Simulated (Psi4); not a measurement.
# GeF4 (tetrafluorogermane) at HSE06/def2-SVP

Aim: the vertical ionisation energy of GeF4 (tetrafluorogermane) at HSE06/def2-SVP, from 2 runs. 

The results are computed with Psi4 1.11.

9 further runs of the same task are left out: 8 that didn't finish, 1 set aside as unsound or not needed.

## (1) The molecule

GeF4: 5 atoms, total charge 0, spin state singlet. SMILES: `[F][Ge]([F])([F])[F]`. The coordinates come from a PBE0-D4/def2-TZVP relaxation.

Bond lengths: F1–Ge2 1.691 Å, Ge2–F3 1.691 Å, Ge2–F4 1.692 Å, Ge2–F5 1.691 Å. Angles: F1–Ge2–F3 109.5°, F1–Ge2–F4 109.5°, F1–Ge2–F5 109.5°, F3–Ge2–F4 109.5°, F3–Ge2–F5 109.5°, F4–Ge2–F5 109.5°.

## (2) Energy and forces at HSE06/def2-SVP

Contents of calc.in:

```
memory 2200 mb

molecule system {
  0 1
  F
  Ge 1 r2
  F 2 r3 1 a3
  F 2 r4 1 a4 3 d4
  F 2 r5 1 a5 3 d5

  r2 = 1.691498
  r3 = 1.691499
  a3 = 109.4687
  r4 = 1.691504
  a4 = 109.47443
  d4 = 120.00005
  r5 = 1.691499
  a5 = 109.47042
  d5 = -120.00164
  symmetry c1
}

set {
  basis def2-SVP
  reference rks
  puream true
  e_convergence 1e-09
  d_convergence 1e-08
  scf_type pk
  dft_radial_points 99
  dft_spherical_points 590
}

e, wfn = gradient("hse06", return_wfn=True)
print_variables()
```

On the command line:

```sh
psi4 -n 1 calc.in calc.out
```

calc.out:

```text
[...]
  Running in c1 symmetry.
[...]
  Nuclear repulsion =  453.504088634689083
[...]
  Multiplicity = 1
[...]
  Nalpha       = 34
  Nbeta        = 34
[...]
    Number of basis functions: 88
[...]
   @RKS iter   1: -2474.27865765267234   -2.45061e+00   2.61910e-02 ADIIS/DIIS
[...]
   @RKS iter  10: -2475.32461083972748   -9.09495e-13   5.18883e-09 DIIS
[...]
    Orbital Energies [Eh]
    ---------------------
    Doubly Occupied:
       1A   -399.186195     2A    -50.011799     3A    -44.499431
       4A    -44.499431     5A    -44.499431     6A    -24.793986
       7A    -24.793931     8A    -24.793929     9A    -24.793927
      10A     -6.410761    11A     -4.565779    12A     -4.565779
      13A     -4.565778    14A     -1.377702    15A     -1.377701
      16A     -1.377701    17A     -1.358866    18A     -1.358865
      19A     -1.234505    20A     -1.185739    21A     -1.185737
      22A     -1.185734    23A     -0.625730    24A     -0.528423
      25A     -0.528422    26A     -0.528420    27A     -0.468155
      28A     -0.468152    29A     -0.460135    30A     -0.460135
      31A     -0.460134    32A     -0.443730    33A     -0.443729
      34A     -0.443728
[...]
  @RKS Final Energy: -2475.32461083972748
   => Energetics <=
    Nuclear Repulsion Energy =            453.5040886346890829
    One-Electron Energy =               -4353.4448748898685153
    Two-Electron Energy =                1516.6885335636300169
    DFT Exchange-Correlation Energy =     -92.0723581481779121
    Empirical Dispersion Energy =           0.0000000000000000
    VV10 Nonlocal Energy =                  0.0000000000000000
    Total Energy =                      -2475.3246108397270291
[...]
 Multipole Moments:
 ------------------------------------------------------------------------------------
     Multipole            Electronic (a.u.)      Nuclear  (a.u.)        Total (a.u.)
 ------------------------------------------------------------------------------------
 L = 1.  Multiply by 2.5417464519 to convert [e a0] to [Debye]
 Dipole X            :          0.0000092           -0.0000058            0.0000035
 Dipole Y            :         -0.0000086            0.0000047           -0.0000040
 Dipole Z            :         -0.0000015           -0.0000003           -0.0000018
 Magnitude           :                                                    0.0000056
[...]
  -Total Gradient:
     Atom            X                  Y                   Z
    ------   -----------------  -----------------  -----------------
       1        0.000060322309    -0.000021727225     0.005126568572
       2       -0.000003043947     0.000000215456    -0.000001931275
       3        0.000051164401     0.004780497087    -0.001669090580
       4       -0.004229175921    -0.002405329476    -0.001692407511
       5        0.004193930586    -0.002457856823    -0.001754993579
[...]
```

It took 51 s on 1 thread of AMD EPYC 7R43 (Zen 3), shared host; peak memory 0.88 GiB.

## (3) The doublet cation: a single-point energy at UHSE06/def2-SVP

Contents of input.json:

```json
{
 "schema_name": "qcschema_input",
 "schema_version": 1,
 "molecule": {
  "schema_name": "qcschema_molecule",
  "schema_version": 2,
  "symbols": ["F", "Ge", "F", "F", "F"],
  "geometry": [-0.85884273, 0.18037436, 3.07363954, 0.0, 0.0, 0.0, 2.41539124, -2.07032725, -0.31152135, -2.48699296, -0.99392035, -1.74484082, 0.93044445, 2.88389214, -1.01727737],
  "molecular_charge": 1,
  "molecular_multiplicity": 2,
  "fix_symmetry": "c1"
 },
 "driver": "energy",
 "model": {
  "method": "hse06",
  "basis": "def2-SVP"
 },
 "keywords": {
  "reference": "uks",
  "puream": true,
  "e_convergence": 1e-09,
  "d_convergence": 1e-08,
  "scf_type": "pk",
  "dft_radial_points": 99,
  "dft_spherical_points": 590,
  "maxiter": 100,
  "scf_properties": ["LOWDIN_CHARGES", "MULLIKEN_CHARGES", "WIBERG_LOWDIN_INDICES"]
 }
}
```

On the command line:

```sh
psi4 --qcschema input.json -n 1 --memory 2200MB
```

stdout:

```text
[...]
  Running in c1 symmetry.
[...]
  Nuclear repulsion =  453.504144991103203
[...]
  Multiplicity = 2
[...]
  Nalpha       = 34
  Nbeta        = 33
[...]
    Number of basis functions: 88
[...]
   @UKS iter   1: -2473.71286488866372   -1.88481e+00   2.63148e-02 DIIS/ADIIS
[...]
   @UKS iter  38: -2474.76791482939825   -9.09495e-13   7.17027e-09 DIIS
[...]
   @S^2 Observed:                7.563319985E-01
[...]
    Orbital Energies [Eh]
    ---------------------
    Alpha Occupied:
       1A   -399.478520     2A    -50.303796     3A    -44.791470
       4A    -44.791455     5A    -44.791455     6A    -25.112935
       7A    -25.112880     8A    -25.112877     9A    -25.112874
      10A     -6.702810    11A     -4.857857    12A     -4.857857
      13A     -4.857810    14A     -1.671437    15A     -1.671436
      16A     -1.671424    17A     -1.650716    18A     -1.650584
      19A     -1.541442    20A     -1.492488    21A     -1.492486
      22A     -1.492435    23A     -0.914704    24A     -0.825932
      25A     -0.825930    26A     -0.819904    27A     -0.786398
      28A     -0.769006    29A     -0.769006    30A     -0.765253
      31A     -0.761676    32A     -0.753537    33A     -0.742089
      34A     -0.742088
[...]
  @UKS Final Energy: -2474.76791482939825
   => Energetics <=
    Nuclear Repulsion Energy =            453.5041449911032032
    One-Electron Energy =               -4333.3474536016801721
    Two-Electron Energy =                1496.7503451128839060
    DFT Exchange-Correlation Energy =     -91.6749513317052021
    Empirical Dispersion Energy =           0.0000000000000000
    VV10 Nonlocal Energy =                  0.0000000000000000
    Total Energy =                      -2474.7679148293982507
[...]
 Multipole Moments:
 ------------------------------------------------------------------------------------
     Multipole            Electronic (a.u.)      Nuclear  (a.u.)        Total (a.u.)
 ------------------------------------------------------------------------------------
 L = 1.  Multiply by 2.5417464519 to convert [e a0] to [Debye]
 Dipole X            :         -0.0000049            0.0000000           -0.0000049
 Dipole Y            :         -0.0000303            0.0000072           -0.0000231
 Dipole Z            :          0.0000052           -0.0000000            0.0000052
 Magnitude           :                                                    0.0000242
[...]
  Mulliken Charges: (a.u.)
   Center  Symbol    Alpha    Beta     Spin     Total
       1     F     4.69853  4.42415  0.27438 -0.12268
       2    GE    15.20587 15.30338 -0.09751  1.49075
       3     F     4.69853  4.42415  0.27438 -0.12269
       4     F     4.69853  4.42415  0.27438 -0.12269
       5     F     4.69853  4.42416  0.27437 -0.12269
   Total alpha = 34.00000, Total beta = 33.00000, Total charge =  1.00000
  Lowdin Charges: (a.u.)
   Center  Symbol    Alpha    Beta     Spin     Total
       1     F     4.60571  4.33456  0.27116  0.05973
[...]
```

The result, in JSON:

```text
{
 "driver": "energy",
 "model": {
  "method": "hse06",
  "basis": "def2-SVP"
 },
 "success": true,
 "return_result": -2474.7679148293983,
 "properties": {
  "calcinfo_nbasis": 88,
  "calcinfo_nmo": 88,
  "calcinfo_nalpha": 34,
  "calcinfo_nbeta": 33,
  "calcinfo_natom": 5,
  "nuclear_repulsion_energy": 453.5041449911032,
  "return_energy": -2474.7679148293983,
  "scf_one_electron_energy": -4333.34745360168,
  "scf_two_electron_energy": 1496.750345112884,
  "scf_xc_energy": -91.6749513317052,
  "scf_dipole_moment": [-4.896075175092607e-06, -2.3079071438891763e-05, 5.2475930689688255e-06],
  "scf_total_energy": -2474.7679148293983,
  "scf_iterations": 38
 }
}
```

Run time: 2.2 min. Hardware: 1 thread of AMD EPYC 7R43 (Zen 3), shared host; peak memory 0.88 GiB.

## (4) Summary of results

Level: HSE06/def2-SVP.

| quantity | value |
| --- | --- |
| singlet GeF4: total energy | -2475.32461 Eh |
| singlet GeF4: dipole moment | 0.00 D |
| singlet GeF4: HOMO energy | -12.07 eV |
| singlet GeF4: LUMO energy | -2.07 eV |
| singlet GeF4: HOMO–LUMO gap | 10.00 eV |
| singlet GeF4: largest force on an atom | 0.266 eV/Å |
| doublet cation: total energy | -2474.76791 Eh |
| doublet cation: HOMO energy (highest over α and β) | -19.20 eV |
| doublet cation: LUMO energy (lowest over α and β) | -18.22 eV |
| doublet cation: ⟨S²⟩ | 0.756 |
| vertical ionisation energy (to the doublet cation) | 15.148 eV |

What this shows: Removing an electron at fixed nuclei costs 15.15 eV (1462 kJ/mol). The largest force (singlet GeF4) is 0.27 eV/Å: the shape isn't a stationary point for this species at this level. −ε(HOMO) before ionisation, 12.07 eV, is 3.07 eV below this ionisation energy. Mulliken charges (doublet cation) run from -0.12 on F3 to +1.49 on Ge2.
